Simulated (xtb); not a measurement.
# GeH4O4 (Ge(OH)4): GFN2-xTB

Aim: the solvation energy at fixed shape (ALPB, furane) of GeH4O4 (Ge(OH)4) at GFN2-xTB, from 2 runs. 

The results are computed with xtb 6.7.1.

7 further runs of the same task are left out: 7 set aside as unsound or not needed.

## (1) The system as given

GeH4O4: 9 atoms, total charge 0, spin state singlet. SMILES: `[OH][Ge]([OH])([OH])[OH]`. The shape comes from GFN2-xTB, which is rough for such elements, and wasn't checked as a minimum. This is one conformer, not always the lowest.

Bond lengths: Ge1–O2 1.722 Å, Ge1–O4 1.722 Å, Ge1–O6 1.722 Å, Ge1–O8 1.721 Å, O2–H3 0.955 Å, O4–H5 0.955 Å, O6–H7 0.955 Å, O8–H9 0.955 Å. Angles: O2–Ge1–O4 107.3°, O2–Ge1–O6 107.2°, O2–Ge1–O8 114.0°, O4–Ge1–O6 114.0°, O4–Ge1–O8 107.2°, O6–Ge1–O8 107.3°, Ge1–O2–H3 115.8°, Ge1–O4–H5 115.7°, Ge1–O6–H7 115.8°, Ge1–O8–H9 115.8°.

## (2) Energy and gradient at GFN2-xTB

File mol.xyz:

```xyz
9
Ge(OH)4
Ge     0.000740    -0.001210     0.001330
O     -0.010760     0.061760     1.721720
H     -0.836290     0.325520     2.122330
O      1.648320    -0.015110    -0.498290
H      2.232440     0.568150    -0.017800
O     -0.890770     1.358990    -0.564320
H     -1.188560     1.313620    -1.470610
O     -0.742590    -1.408730    -0.652960
H     -0.212520    -2.202990    -0.641410
```

Started as:

```bash
xtb mol.xyz --gfn2 --grad --json > run.log
```

Output:

```text
* xtb version 6.7.1
[...]
          :  # basis functions                  30          :
[...]
          :  # electrons                        32          :
[...]
          :  Hamiltonian                  GFN2-xTB          :
[...]
          :  net charge                          0          :
          :  unpaired electrons                  0          :
[...]
   *** convergence criteria satisfied after 10 iterations ***
[...]
         ::                     SUMMARY                     ::
         :::::::::::::::::::::::::::::::::::::::::::::::::::::
         :: total energy             -20.331896745547 Eh    ::
         :: gradient norm              0.000686106167 Eh/a0 ::
         :: HOMO-LUMO gap              8.268638950391 eV    ::
         ::.................................................::
         :: SCC energy               -20.423459783850 Eh    ::
         :: -> isotropic ES            0.082930998626 Eh    ::
         :: -> anisotropic ES         -0.009097092422 Eh    ::
         :: -> anisotropic XC         -0.002797340802 Eh    ::
         :: -> dispersion             -0.004464852010 Eh    ::
         :: repulsion energy           0.091563038302 Eh    ::
         :: add. restraining           0.000000000000 Eh    ::
         :: total charge               0.000000000000 e     ::
         :::::::::::::::::::::::::::::::::::::::::::::::::::::
[...]
        16        2.0000           -0.4645402             -12.6408 (HOMO)
        17                         -0.1606733              -4.3721 (LUMO)
[...]
     #   Z          covCN         q      C6AA      α(0)
     1  32 Ge       3.160     0.475   195.753    26.751
     2   8 O        1.588    -0.451    21.915     6.317
     3   1 H        0.814     0.333     0.629     1.245
     4   8 O        1.588    -0.452    21.917     6.318
     5   1 H        0.814     0.333     0.629     1.245
     6   8 O        1.588    -0.452    21.924     6.319
     7   1 H        0.814     0.333     0.629     1.245
     8   8 O        1.588    -0.452    21.917     6.318
     9   1 H        0.814     0.333     0.628     1.244
[...]
     #   Z sym  total        # sym  WBO       # sym  WBO       # sym  WBO
 ---------------------------------------------------------------------------
     1  32 Ge   4.462 --     8 O    1.100     4 O    1.100     2 O    1.100
                             6 O    1.099
     2   8 O    2.200 --     1 Ge   1.100     3 H    0.865
     3   1 H    0.889 --     2 O    0.865
     4   8 O    2.199 --     1 Ge   1.100     5 H    0.865
     5   1 H    0.889 --     4 O    0.865
     6   8 O    2.199 --     1 Ge   1.099     7 H    0.865
     7   1 H    0.889 --     6 O    0.865
     8   8 O    2.200 --     1 Ge   1.100     9 H    0.865
     9   1 H    0.889 --     8 O    0.865
 ---------------------------------------------------------------------------
[...]
molecular dipole:
                 x           y           z       tot (Debye)
 q only:       -0.005       0.002      -0.008
   full:       -0.008       0.003      -0.010       0.034
molecular quadrupole (traceless):
[...]
          | TOTAL ENERGY              -20.331896745547 Eh   |
          | GRADIENT NORM               0.000686106167 Eh/α |
          | HOMO-LUMO GAP               8.268638950391 eV   |
           -------------------------------------------------
[...]
```

Standard error:

```text
normal termination of xtb
```

Run time: 0.038 s. Hardware: 1 thread of Intel Xeon Platinum 8375C at 2.90GHz (Ice Lake), shared host.

## (3) The charge distribution at GFN2-xTB (ALPB furane)

File struc.sdf:

```

     RDKit          3D

  9  8  0  0  0  0  0  0  0  0999 V2000
    0.0007   -0.0012    0.0013 Ge  0  0  0  0  0  4  0  0  0  0  0  0
   -0.0108    0.0618    1.7217 O   0  0  0  0  0  0  0  0  0  0  0  0
   -0.8363    0.3255    2.1223 H   0  0  0  0  0  0  0  0  0  0  0  0
    1.6483   -0.0151   -0.4983 O   0  0  0  0  0  0  0  0  0  0  0  0
    2.2324    0.5682   -0.0178 H   0  0  0  0  0  0  0  0  0  0  0  0
   -0.8908    1.3590   -0.5643 O   0  0  0  0  0  0  0  0  0  0  0  0
   -1.1886    1.3136   -1.4706 H   0  0  0  0  0  0  0  0  0  0  0  0
   -0.7426   -1.4087   -0.6530 O   0  0  0  0  0  0  0  0  0  0  0  0
   -0.2125   -2.2030   -0.6414 H   0  0  0  0  0  0  0  0  0  0  0  0
  2  1  1  0
  3  2  1  0
  4  1  1  0
  5  4  1  0
  6  1  1  0
  7  6  1  0
  8  1  1  0
  9  8  1  0
M  END
$$$$
```

Started as:

```bash
xtb struc.sdf --alpb furane --gfn 2 --vfukui --json > run.log 2> xtb.err
```

Output:

```text
* xtb version 6.7.1
[...]
      * Solvation model:               ALPB
        Solvent                        furane
[...]
        Solvent mass                       6.8070E+01 g/mol
[...]
          :  # basis functions                  30          :
[...]
          :  # electrons                        32          :
[...]
          :  Hamiltonian                  GFN2-xTB          :
[...]
          :  net charge                          0          :
          :  unpaired electrons                  0          :
[...]
   *** convergence criteria satisfied after 10 iterations ***
[...]
         ::                     SUMMARY                     ::
         :::::::::::::::::::::::::::::::::::::::::::::::::::::
         :: total energy             -20.342160492917 Eh    ::
         :: total w/o Gsasa/hb       -20.339481969741 Eh    ::
         :: gradient norm              0.006301316048 Eh/a0 ::
         :: HOMO-LUMO gap              8.277226616027 eV    ::
         ::.................................................::
         :: SCC energy               -20.433718865549 Eh    ::
         :: -> isotropic ES            0.089500221909 Eh    ::
         :: -> anisotropic ES         -0.010303227002 Eh    ::
         :: -> anisotropic XC         -0.002770605242 Eh    ::
         :: -> dispersion             -0.004470549988 Eh    ::
         :: -> Gsolv                  -0.010645288622 Eh    ::
         ::    -> Gelec               -0.007966765447 Eh    ::
         ::    -> Gsasa               -0.004622748595 Eh    ::
         ::    -> Ghb                 -0.000042379502 Eh    ::
         ::    -> Gshift               0.001986604922 Eh    ::
[...]
        16        2.0000           -0.4732785             -12.8786 (HOMO)
        17                         -0.1690960              -4.6013 (LUMO)
[...]
     #   Z          covCN         q      C6AA      α(0)
     1  32 Ge       3.160     0.474   195.788    26.754
     2   8 O        1.588    -0.468    22.253     6.366
     3   1 H        0.814     0.349     0.588     1.204
     4   8 O        1.588    -0.468    22.253     6.366
     5   1 H        0.814     0.349     0.588     1.204
     6   8 O        1.588    -0.468    22.259     6.367
     7   1 H        0.814     0.349     0.588     1.204
     8   8 O        1.588    -0.468    22.251     6.366
     9   1 H        0.814     0.350     0.588     1.203
[...]
     #   Z sym  total        # sym  WBO       # sym  WBO       # sym  WBO
 ---------------------------------------------------------------------------
     1  32 Ge   4.465 --     8 O    1.100     4 O    1.100     2 O    1.100
                             6 O    1.100
     2   8 O    2.188 --     1 Ge   1.100     3 H    0.854
     3   1 H    0.878 --     2 O    0.854
     4   8 O    2.188 --     1 Ge   1.100     5 H    0.854
     5   1 H    0.878 --     4 O    0.854
     6   8 O    2.188 --     1 Ge   1.100     7 H    0.854
     7   1 H    0.878 --     6 O    0.854
     8   8 O    2.188 --     1 Ge   1.100     9 H    0.853
     9   1 H    0.878 --     8 O    0.853
 ---------------------------------------------------------------------------
molecular dipole:
                 x           y           z       tot (Debye)
 q only:       -0.006       0.003      -0.009
   full:       -0.008       0.003      -0.011       0.035
molecular quadrupole (traceless):
[...]
          | TOTAL ENERGY              -20.342160492917 Eh   |
          | GRADIENT NORM               0.006301316048 Eh/α |
          | HOMO-LUMO GAP               8.277226616027 eV   |
           -------------------------------------------------
[...]
```

Standard error:

```text
normal termination of xtb
```

Wall time 0.046 s (1 thread of Intel Xeon Platinum 8375C at 2.90GHz (Ice Lake), shared host).

Atomic charges (e):

```
atom  Mulliken
 Ge1    +0.474
  O2    -0.468
  H3    +0.349
  O4    -0.468
  H5    +0.349
  O6    -0.468
  H7    +0.349
  O8    -0.468
  H9    +0.350
```

## (4) Results

Level: GFN2-xTB.

| quantity | value |
| --- | --- |
| gas phase: total energy | -20.33190 Eh |
| gas phase: dipole moment | 0.03 D |
| gas phase: HOMO energy | -12.64 eV |
| gas phase: LUMO energy | -4.37 eV |
| gas phase: HOMO–LUMO gap | 8.27 eV |
| gas phase: dispersion energy | -11.72 kJ/mol |
| gas phase: largest force on an atom | 0.021 eV/Å |
| gas phase: mean polarisability (D4 model) | 57.0 bohr³ |
| ALPB, furane: total energy | -20.34216 Eh |
| ALPB, furane: dipole moment | 0.04 D |
| ALPB, furane: HOMO energy | -12.88 eV |
| ALPB, furane: LUMO energy | -4.60 eV |
| ALPB, furane: HOMO–LUMO gap | 8.28 eV |
| ALPB, furane: dispersion energy | -11.74 kJ/mol |
| ALPB, furane: solvent term in the energy | -27.9 kJ/mol |
| ALPB, furane: mean polarisability (D4 model) | 57.0 bohr³ |
| energy change from gas to solvent at fixed shape | -0.279 eV |

**Reading.** The solvent model (ALPB, furane) lowers the energy by 0.28 eV (−6.4 kcal/mol) at the same shape.
